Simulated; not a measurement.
**In2Bi2Sb: one candidate structure**

Where does In2Bi2Sb go from the start given, ThCr2Si2 type (I4/mmm, No. 139)?

Computed with an electronic-structure code (DFT PBE, scalar-relativistic, plane waves, PAW, unless a step's input says otherwise).

1 further run of the same task is left out (it didn't finish).

**1. The system as given**

It takes space group I4/mmm (No. 139, tetragonal). Conventional cell: a = 4.687 Å, b = 4.687 Å, c = 12.297 Å, α = 90.00°, β = 90.00°, γ = 90.00°. In (site symmetry -4m2) is surrounded by 4 Bi at 2.80 Å. Sb (site symmetry 4/mmm) has 8 Bi at 3.66 Å and 8 In at 3.87 Å as nearest neighbours. Bi (site symmetry 4mm) has 4 In at 2.80 Å and 1 Bi at 3.10 Å as nearest neighbours.

Coordinates:

```xyz
5
Lattice="-2.3433 2.3433 6.1484 2.3433 -2.3433 6.1484 2.3433 2.3433 -6.1484" Properties=species:S:1:pos:R:3 pbc="T T T"
In    2.3433    0.0000    3.0742
In    0.0000    2.3433    3.0742
Sb    0.0000    0.0000    0.0000
Bi    0.0000    0.0000    7.6978
Bi    0.0000    0.0000    4.5990
```

**2. A first look at the start**

File input.yaml:

```yaml
crystal:
  lattice:
    - [-2.3433388182, 2.3433388182, 6.148364226]
    - [2.3433388182, -2.3433388182, 6.148364226]
    - [2.3433388182, 2.3433388182, -6.148364226]
  atoms:
    - { symbol: In, position: [0.25, 0.75, 0.5] }
    - { symbol: In, position: [0.75, 0.25, 0.5] }
    - { symbol: Sb, position: [0.0, 0.0, 0.0] }
    - { symbol: Bi, position: [0.626, 0.626, 0.0] }
    - { symbol: Bi, position: [0.374, 0.374, 0.0] }
basis:
  ecutwfc: 420
kpoints:
  mp_grid: { grid: [6, 6, 6] }
hamiltonian:
  xc: pbe
scf:
  occupations: { method: gaussian, width: 0.1 }
  lower_state_search: "off"
output:
  forces: true
  stress: true
  eigenvalues: true
```

Command:

```sh
$ dft run input.yaml --threads 1 --pin off --max-ram 2560MiB --backend cpu --events-out ev --progress --plain --runs-dir out
```

Output, cut to the lines that bear on the results:

```text
Warning: RAYON_NUM_THREADS=1 ignored (pool sized by the plan → 1); use --threads N
[...]
Pseudopotentials: kind: paw
Pseudopotential: In, paw, valence charge 13, recommended cutoff 420 eV (normal), In.paw
Pseudopotential: Sb, paw, valence charge 15, recommended cutoff 420 eV (normal), Sb.paw
Pseudopotential: Bi, paw, valence charge 15, recommended cutoff 420 eV (normal), Bi.paw
Functional definition: PBE
[...]
Crystal: 5 atoms, lattice volume = 135.048 Å³
Basis set: ecut = 420 eV, 2637 PW (Γ), FFT grids on a1+a3, a2+a3, a3, exchange–correlation on 64×64×96 points (8 copies of the dense FFT grid, shifted against one another)
Bands: 43, of which v1, the nominal top of the filled ones, is band 36 counted from 1 (35 counted from 0)
[...]
SCF converged after 7 iterations
Free energy (F): -42470.016801 eV
[...]
E sigma→0 (E₀):  -42470.008250 eV
Entropy (-TS):   -0.017102 eV (-3.420 meV/atom)
Fermi energy:    11.680443 eV
[...]
--- Forces (eV/Å), atoms counted from 1 ---
  atom   1  In     0.00000000     0.00000000     0.00000000
  atom   2  In    -0.00000000    -0.00000000    -0.00000000
  atom   3  Sb     0.00000000    -0.00000000     0.00000000
  atom   4  Bi     0.00000000    -0.00000000    -2.79327845
  atom   5  Bi    -0.00000000     0.00000000     2.79327845
[...]
--- Stress (GPa, compression-positive) ---
       16.070682       0.000000      -0.000000
        0.000000      16.070682       0.000000
       -0.000000       0.000000      16.081207
  P = ⅓ Tr σ = 16.0742 GPa (160.742 kbar)
--- Band table (eV; the first three rows and the last of 30) ---
[...]
```

Wall time 10 s (1 thread of Arm Neoverse V1, shared host); peak memory 0.46 GiB.

The probe gives pressure 16.1 GPa, largest force 2.79 eV/Å, gap on this mesh none (metal). With stress or forces this large, a rough relaxation on a coarse mesh goes ahead of the careful one.

[end of part 1 of 3]
